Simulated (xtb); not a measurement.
**GFN1-xTB run of SiN2H5SCl (SMILES N[Si](N)(S)Cl)**

We compute a geometry optimisation of SiN2H5SCl. 

Program for the calculation: xtb 6.7.1.

6 further runs of the same task are left out: 6 set aside as unsound or not needed.

## Step 1: The structure to begin with

SiN2H5SCl has 10 atoms, charge 0, and is taken as a singlet. As SMILES, `N[Si](N)(S)Cl`. All atoms were displaced at random from a relaxed shape. The run starts from this shape.

Bond lengths: N1–Si2 1.730 Å, Si2–N3 1.698 Å, Si2–S4 2.092 Å, Si2–Cl5 2.096 Å, N1–H6 1.143 Å, N1–H7 1.044 Å, N3–H8 1.031 Å, N3–H9 0.998 Å, S4–H10 1.380 Å. Some angles: N1–Si2–N3 104.6°, N1–Si2–S4 119.8°, N1–Si2–Cl5 101.1°, N3–Si2–S4 110.7°, N3–Si2–Cl5 115.3°, S4–Si2–Cl5 105.4°, Si2–N1–H6 119.5°, Si2–N1–H7 119.7°, Si2–N3–H8 122.4°, Si2–N3–H9 120.7°.

## Step 2: A structure relaxation at GFN1-xTB

mol.xyz

```xyz
10

N     -1.287870     0.733750    -0.324340
Si     0.264810     0.263560     0.276980
N      0.164970    -1.422800     0.449520
S      1.993160     0.799240    -0.772930
Cl     0.346280     1.344140     2.071100
H     -1.554390     1.843710    -0.387570
H     -1.615610     0.372120    -1.247550
H     -0.657910    -1.888700     0.861140
H      0.975140    -1.961800     0.673200
H      1.646640    -0.139180    -1.723420
```

Run with:

```bash
$ xtb -o tight -u 0 --gfn 1 -- mol.xyz | tee xtb.out
```

What it wrote:

```text
* xtb version 6.7.1
[...]
          :  # basis functions                  48          :
[...]
          :  # electrons                        32          :
[...]
          :  Hamiltonian                  GFN1-xTB          :
[...]
          :  net charge                          0          :
          :  unpaired electrons                  0          :
[...]
   *** convergence criteria satisfied after 11 iterations ***
[...]
   *** GEOMETRY OPTIMIZATION CONVERGED AFTER 14 ITERATIONS ***
[...]
   *** convergence criteria satisfied after 3 iterations ***
[...]
         ::                     SUMMARY                     ::
         :::::::::::::::::::::::::::::::::::::::::::::::::::::
         :: total energy             -19.097525927596 Eh    ::
         :: gradient norm              0.000582519875 Eh/a0 ::
         :: HOMO-LUMO gap              7.006483195652 eV    ::
         ::.................................................::
         :: SCC energy               -19.236719996090 Eh    ::
         :: -> electrostatic           0.044746909872 Eh    ::
         :: repulsion energy           0.143773685057 Eh    ::
         :: dispersion energy         -0.004579616562 Eh    ::
         :: halogen bond corr.         0.000000000000 Eh    ::
         :: add. restraining           0.000000000000 Eh    ::
         :: total charge               0.000000000000 e     ::
         :::::::::::::::::::::::::::::::::::::::::::::::::::::
[...]
        16        2.0000           -0.3889440             -10.5837 (HOMO)
        17                         -0.1314605              -3.5772 (LUMO)
[...]
     #   Z sym  total        # sym  WBO       # sym  WBO       # sym  WBO
 ---------------------------------------------------------------------------
     1   7 N    3.184 --     2 Si   1.246     7 H    0.924     6 H    0.922
     2  14 Si   5.189 --     5 Cl   1.282     4 S    1.256     3 N    1.254
                             1 N    1.246
     3   7 N    3.186 --     2 Si   1.254     9 H    0.925     8 H    0.921
     4  16 S    2.299 --     2 Si   1.256    10 H    0.933
     5  17 Cl   1.379 --     2 Si   1.282
     6   1 H    0.964 --     1 N    0.922
     7   1 H    0.964 --     1 N    0.924
     8   1 H    0.963 --     3 N    0.921
     9   1 H    0.968 --     3 N    0.925
    10   1 H    0.990 --     4 S    0.933
 ---------------------------------------------------------------------------
[...]
          | TOTAL ENERGY              -19.097525927596 Eh   |
          | GRADIENT NORM               0.000582519875 Eh/α |
          | HOMO-LUMO GAP               7.006483195652 eV   |
           -------------------------------------------------
[...]
```

Standard error:

```text
normal termination of xtb
```

It also wrote xtbopt.xyz:

```text
10
 energy: -19.097525927596 gnorm: 0.000582519875 xtb: 6.7.1
N           -1.23387890375008        0.78493216528461       -0.40965746603687
Si           0.27400862550262        0.33201233572507        0.30328314771869
N            0.11969696628505       -1.37314414107442        0.53396794993994
S            2.07043282087952        0.72161706639006       -0.72550899014399
Cl           0.42083624484095        1.44175701434567        2.00152558523450
H           -1.68754966220095        1.67246899290001       -0.27632067318171
H           -1.70090398811161        0.27952187833373       -1.14374887929571
H           -0.73422217620195       -1.84077826293937        0.78841997192956
H            0.88449534788650       -2.02468506372946        0.58186815867353
H            1.86230472486998       -0.04966198523588       -1.77769880483795
```

Run time: 0.24 s. Hardware: 1 thread of Intel Xeon at 2.70GHz, shared host.

Steps, from the record of the run:

| step | energy from the first frame kept (eV) |
| --- | --- |
| 0 | 0.0000 |
| 1 | -0.4260 |
| 2 | -0.4802 |
| 3 | -0.5357 |
| 4 | -0.5453 |
| 5 | -0.5510 |
| 6 | -0.5519 |
| 7 | -0.5523 |
| 8 | -0.5526 |
| 9 | -0.5526 |
| 10 | -0.5527 |
| 11 | -0.5528 |
| 12 | -0.5528 |
| 13 | -0.5528 |

After the run. Bond lengths: N1–Si2 1.728 Å, Si2–N3 1.728 Å, Si2–S4 2.107 Å, Si2–Cl5 2.034 Å, N1–H6 1.006 Å, N1–H7 1.006 Å, N3–H8 1.006 Å, N3–H9 1.006 Å, S4–H10 1.321 Å. Some angles: N1–Si2–N3 103.6°, N1–Si2–S4 119.6°, N1–Si2–Cl5 105.3°, N3–Si2–S4 108.9°, N3–Si2–Cl5 115.7°, S4–Si2–Cl5 104.2°, Si2–N1–H6 124.8°, Si2–N1–H7 125.0°, Si2–N3–H8 124.6°, Si2–N3–H9 125.3°.

## Step 3: Outcome

Level: GFN1-xTB.

| quantity | value |
| --- | --- |
| total energy at the end | -19.09753 Eh |
| dipole moment | 4.03 D |
| HOMO energy | -10.58 eV |
| LUMO energy | -3.58 eV |
| HOMO–LUMO gap | 7.01 eV |
| dispersion energy | -12.02 kJ/mol |

In words: At the final geometry: Bond lengths: N1–Si2 1.728 Å, Si2–N3 1.728 Å, Si2–S4 2.107 Å, Si2–Cl5 2.034 Å, N1–H6 1.006 Å, N1–H7 1.006 Å, N3–H8 1.006 Å, N3–H9 1.006 Å, S4–H10 1.321 Å. Some angles: N1–Si2–N3 103.6°, N1–Si2–S4 119.6°, N1–Si2–Cl5 105.3°, N3–Si2–S4 108.9°, N3–Si2–Cl5 115.7°, S4–Si2–Cl5 104.2°, Si2–N1–H6 124.8°, Si2–N1–H7 125.0°, Si2–N3–H8 124.6°, Si2–N3–H9 125.3°. The optimisation took 14 steps and changed the energy by -0.553 eV.
